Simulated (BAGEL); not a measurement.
# A workflow on C4H4Si (SMILES C#C[SiH2]C#C)

Aim: the energy (HF/cc-pVDZ), then the energy (NEVPT2(2,2)/cc-pVDZ), then the energy (CASPT2(2,2)/cc-pVDZ) of C4H4Si. 

Program for the calculation: BAGEL 1.2.2.

1 further run of the same task is left out (set aside as unsound or not needed).

**1. The system as given**

C4H4Si: 9 atoms, total charge 0, spin state singlet. As SMILES, `C#C[SiH2]C#C`. The Si3–C4 distance was set to 5.099 Å, away from the relaxed value. At this shape a bond of the SMILES string is far longer than usual.

Bond lengths: C1–C2 1.205 Å, C2–Si3 1.821 Å, C4–C5 1.206 Å, C1–H6 1.066 Å, Si3–H7 1.481 Å, Si3–H8 1.481 Å, C5–H9 1.066 Å. Angles: C1–C2–Si3 179.3°, C2–C1–H6 179.8°, C2–Si3–H7 109.3°, C2–Si3–H8 109.3°, C4–C5–H9 179.8°, H7–Si3–H8 109.9°.

**2. A single-point energy at HF/cc-pVDZ (density fitting with svp-jkfit) (run 1)**

Input file hf.json:

```json
{ "bagel": [

{
  "title": "molecule",
  "basis": "cc-pvdz.json",
  "df_basis": "svp-jkfit",
  "geometry": [
    { "atom": "C", "xyz": [     8.48946800,    -4.11985051,     3.30815455 ] },
    { "atom": "C", "xyz": [     7.08899197,    -4.59265998,     1.57489775 ] },
    { "atom": "Si", "xyz": [     4.99989974,    -5.34023564,    -1.05597896 ] },
    { "atom": "C", "xyz": [    -2.36763786,     0.86851813,    -1.22529842 ] },
    { "atom": "C", "xyz": [    -4.12073679,     2.32190649,    -1.28822630 ] },
    { "atom": "H", "xyz": [     9.72440403,    -3.69730774,     4.84280114 ] },
    { "atom": "H", "xyz": [     6.42966653,    -5.14672768,    -3.45479730 ] },
    { "atom": "H", "xyz": [     4.00949428,    -7.93955392,    -0.74171750 ] },
    { "atom": "H", "xyz": [    -5.66880043,     3.60994382,    -1.33905993 ] }
  ]
},

{
  "title": "hf",
  "charge": 0
},

{
  "title": "print",
  "file": "orbitals.molden",
  "orbitals": true
}

]}
```

The basis set cc-pVDZ is read from a file made from the Basis Set Exchange's data (not shown).

Command:

```bash
$ BAGEL_NUM_THREADS=1 BAGEL hf.json > hf.out
```

What it wrote:

```text
* using 1 threads per process

  ===============================================================
  ===============================================================

  *** Geometry ***

  { "atom" : "C", "xyz" : [      8.489468,     -4.119851,      3.308155 ] },
  { "atom" : "C", "xyz" : [      7.088992,     -4.592660,      1.574898 ] },
  { "atom" : "Si", "xyz" : [      4.999900,     -5.340236,     -1.055979 ] },
  { "atom" : "C", "xyz" : [     -2.367638,      0.868518,     -1.225298 ] },
  { "atom" : "C", "xyz" : [     -4.120737,      2.321906,     -1.288226 ] },
  { "atom" : "H", "xyz" : [      9.724404,     -3.697308,      4.842801 ] },
  { "atom" : "H", "xyz" : [      6.429667,     -5.146728,     -3.454797 ] },
  { "atom" : "H", "xyz" : [      4.009494,     -7.939554,     -0.741718 ] },
  { "atom" : "H", "xyz" : [     -5.668800,      3.609944,     -1.339060 ] },

  Number of auxiliary basis functions:      500

  Since a DF basis is specified, we compute 2- and 3-index integrals:
    o Being stored without compression. Storage requirement is 0.035 GB

  Number of basis functions:       94
  Number of electrons      :       42

    * METHOD: MOLECULE                             0.23

  *** RHF ***

  === Nuclear Repulsion ===
   127.3473812589

      * DIIS with orbital gradients will be used.

  === RHF iteration (cc-pvdz.json) ===
      0       -442.12318364          0.01383384           0.06
      1       -441.72968694          0.01818316           0.06
      2       -442.26331553          0.00795787           0.06
      3       -442.29757630          0.00452333           0.06
      4       -442.31224297          0.00288777           0.06
      5       -442.32003437          0.00142099           0.06
      6       -442.32457023          0.00087669           0.06
      7       -442.32958927          0.00091198           0.06
      8       -442.33053446          0.00057318           0.06
      9       -442.33185289          0.00034010           0.06
     10       -442.33214458          0.00011467           0.08
     11       -442.33215709          0.00002857           0.08
     12       -442.33215930          0.00001560           0.08
     13       -442.33215955          0.00000956           0.08
     14       -442.33215970          0.00000299           0.08
     15       -442.33215974          0.00000231           0.08
     16       -442.33215978          0.00000207           0.08
     17       -442.33215982          0.00000197           0.06
     18       -442.33215984          0.00000193           0.06
     19       -442.33215989          0.00000192           0.06
     20       -442.33215995          0.00000191           0.06
     21       -442.33215999          0.00000190           0.06
     22       -442.33216031          0.00000185           0.06
     23       -442.33216083          0.00000196           0.06
     24       -442.33216091          0.00000182           0.06
     25       -442.33216099          0.00000232           0.06
     26       -442.33216153          0.00000199           0.06
     27       -442.33216197          0.00000150           0.06
     28       -442.33216271          0.00000849           0.06
     29       -442.33216267          0.00000133           0.06
     30       -442.33216290          0.00001243           0.08
     31       -442.33216294          0.00000351           0.08
     32       -442.33216314          0.00000127           0.08
     33       -442.33216319          0.00000222           0.08
     34       -442.33216321          0.00000045           0.08
     35       -442.33216322          0.00000025           0.08
     36       -442.33216324          0.00000035           0.08
     37       -442.33216324          0.00000018           0.06
     38       -442.33216324          0.00000012           0.06
     39       -442.33216324          0.00000010           0.06
     40       -442.33216324          0.00000008           0.06
     41       -442.33216325          0.00000005           0.06
     42       -442.33216325          0.00000003           0.06
     43       -442.33216325          0.00000003           0.06
     44       -442.33216325          0.00000001           0.06
    * SCF iteration converged.

    * Permanent dipole moment:
           (   -5.039276,     3.649485,    -0.732517) a.u.

    * METHOD: HF                                   3.08

    * METHOD: PRINT                                0.01

  ===============================================================
```

Wall time 3.6 s (1 thread of Arm Neoverse V2, shared host); peak memory 0.15 GiB.

**3. A single-point energy at NEVPT2(2,2)/cc-pVDZ (density fitting with svp-jkfit) (run 2)**

Input file input.json:

```json
{ "bagel": [

{
  "title": "molecule",
  "basis": "cc-pvdz.json",
  "df_basis": "svp-jkfit",
  "geometry": [
    { "atom": "C", "xyz": [     8.48946800,    -4.11985051,     3.30815455 ] },
    { "atom": "C", "xyz": [     7.08899197,    -4.59265998,     1.57489775 ] },
    { "atom": "Si", "xyz": [     4.99989974,    -5.34023564,    -1.05597896 ] },
    { "atom": "C", "xyz": [    -2.36763786,     0.86851813,    -1.22529842 ] },
    { "atom": "C", "xyz": [    -4.12073679,     2.32190649,    -1.28822630 ] },
    { "atom": "H", "xyz": [     9.72440403,    -3.69730774,     4.84280114 ] },
    { "atom": "H", "xyz": [     6.42966653,    -5.14672768,    -3.45479730 ] },
    { "atom": "H", "xyz": [     4.00949428,    -7.93955392,    -0.74171750 ] },
    { "atom": "H", "xyz": [    -5.66880043,     3.60994382,    -1.33905993 ] }
  ]
},

{
  "title": "hf"
},

{
  "title": "casscf",
  "nstate": 1,
  "nact": 2,
  "nclosed": 20,
  "active": [19, 22],
  "maxiter": 200,
  "natocc": true
},

{
  "title": "nevpt2",
  "nstate": 1,
  "nact": 2,
  "nclosed": 20,
  "active": [19, 22],
  "maxiter": 200,
  "natocc": true,
  "ncore": 9
},

{
  "title": "print",
  "file": "orbitals.molden",
  "orbitals": true
}

]}
```

The basis set cc-pVDZ is read from a file made from the Basis Set Exchange's data (not shown).

Command:

```bash
$ BAGEL_NUM_THREADS=1 BAGEL input.json > input.out
```

What it wrote:

```text
* using 1 threads per process

  ===============================================================
  ===============================================================

  *** Geometry ***

  { "atom" : "C", "xyz" : [      8.489468,     -4.119851,      3.308155 ] },
  { "atom" : "C", "xyz" : [      7.088992,     -4.592660,      1.574898 ] },
  { "atom" : "Si", "xyz" : [      4.999900,     -5.340236,     -1.055979 ] },
  { "atom" : "C", "xyz" : [     -2.367638,      0.868518,     -1.225298 ] },
  { "atom" : "C", "xyz" : [     -4.120737,      2.321906,     -1.288226 ] },
  { "atom" : "H", "xyz" : [      9.724404,     -3.697308,      4.842801 ] },
  { "atom" : "H", "xyz" : [      6.429667,     -5.146728,     -3.454797 ] },
  { "atom" : "H", "xyz" : [      4.009494,     -7.939554,     -0.741718 ] },
  { "atom" : "H", "xyz" : [     -5.668800,      3.609944,     -1.339060 ] },

  Number of auxiliary basis functions:      500

  Since a DF basis is specified, we compute 2- and 3-index integrals:
    o Being stored without compression. Storage requirement is 0.035 GB

  Number of basis functions:       94
  Number of electrons      :       42

    * METHOD: MOLECULE                             0.25

  *** RHF ***

  === Nuclear Repulsion ===
   127.3473812589

      * DIIS with orbital gradients will be used.

  === RHF iteration (cc-pvdz.json) ===
      0       -442.12318364          0.01383384           0.08
      1       -441.72968694          0.01818316           0.07
      2       -442.26331553          0.00795787           0.06
      3       -442.29757630          0.00452333           0.06
      4       -442.31224297          0.00288777           0.06
      5       -442.32003437          0.00142099           0.06
      6       -442.32457023          0.00087669           0.06
      7       -442.32958927          0.00091198           0.06
      8       -442.33053446          0.00057318           0.06
      9       -442.33185289          0.00034010           0.06
     10       -442.33214458          0.00011467           0.06
     11       -442.33215709          0.00002857           0.06
     12       -442.33215930          0.00001560           0.06
     13       -442.33215955          0.00000956           0.06
     14       -442.33215970          0.00000299           0.06
     15       -442.33215974          0.00000231           0.08
     16       -442.33215978          0.00000207           0.08
     17       -442.33215982          0.00000197           0.08
     18       -442.33215984          0.00000193           0.08
     19       -442.33215989          0.00000192           0.08
     20       -442.33215995          0.00000191           0.09
     21       -442.33215999          0.00000190           0.08
     22       -442.33216031          0.00000185           0.06
     23       -442.33216083          0.00000196           0.06
     24       -442.33216091          0.00000182           0.06
     25       -442.33216099          0.00000232           0.06
     26       -442.33216153          0.00000199           0.06
     27       -442.33216197          0.00000150           0.06
     28       -442.33216271          0.00000849           0.06
     29       -442.33216267          0.00000133           0.06
     30       -442.33216290          0.00001243           0.06
     31       -442.33216294          0.00000351           0.06
     32       -442.33216314          0.00000127           0.06
     33       -442.33216319          0.00000222           0.06
     34       -442.33216321          0.00000045           0.06
     35       -442.33216322          0.00000025           0.08
     36       -442.33216324          0.00000035           0.08
     37       -442.33216324          0.00000018           0.08
     38       -442.33216324          0.00000012           0.08
     39       -442.33216324          0.00000010           0.08
     40       -442.33216324          0.00000008           0.08
     41       -442.33216325          0.00000005           0.08
     42       -442.33216325          0.00000003           0.06
     43       -442.33216325          0.00000003           0.06
     44       -442.33216325          0.00000001           0.06
    * SCF iteration converged.

    * Permanent dipole moment:
           (   -5.039276,     3.649485,    -0.732517) a.u.

    * METHOD: HF                                   3.20

  ---------------------------
      CASSCF calculation
  ---------------------------

    ==== Active orbitals : =====
         Orbital 19
         Orbital 22
    ============================

    * nstate   :      1
    * nclosed  :     20
    * nact     :      2
    * nvirt    :     72
  === CASSCF iteration (cc-pvdz.json) ===

    * Using the second-order algorithm

      0  0      -442.36473821     1.58e-02      0.02

      1  0      -442.45107639     2.95e-03      0.39

      2  0      -442.45730529     7.63e-04      0.50

      3  0      -442.45751482     7.61e-05      0.45

      4  0      -442.45751793     1.86e-05      0.39

      5  0      -442.45751810     4.63e-06      0.50

      6  0      -442.45751811     1.15e-06      0.45

      7  0      -442.45751811     2.86e-07      0.37

      8  0      -442.45751811     7.11e-08      0.44

      9  0      -442.45751811     1.77e-08      0.36

     10  0      -442.45751811     4.41e-09      0.26

    * Second-order optimization converged. *

     guess   0:   closed 1.                   open ..

  === FCI iteration ===

      0  0      -442.26734560     1.12e-01      0.00
      1  0      -442.43372061     4.07e-02      0.00
      2  0 *    -442.45751811     4.55e-16      0.00

     * ci vector, state   0, <S^2> = 0.0000
       2.     0.7312087018
       .2    -0.6821538202

    * METHOD: CASSCF                               4.27

    * freezing 9 orbitals

  === DF-NEVPT2 calculation ===

    * 3-index integral transformation done
    * assembly done

      NEVPT2 correlation energy:   -0.5602318439      0.20

          (+0)     -0.4923020560
          (+0)'    -0.0096069853
          (+1)     -0.0155239986
          (+1)'    -0.0000000000
          (+2)     -0.0000050110
          (-1)     -0.0427612816
          (-1)'     0.0000000000
          (-2)     -0.0000325114

      NEVPT2 total energy:       -443.0177499539

    * METHOD: NEVPT2                               0.32

    * METHOD: PRINT                                0.01

  ===============================================================
```

It took 8.4 s on 1 thread of Arm Neoverse V2, shared host; peak memory 0.15 GiB.

[end of part 1 of 2]
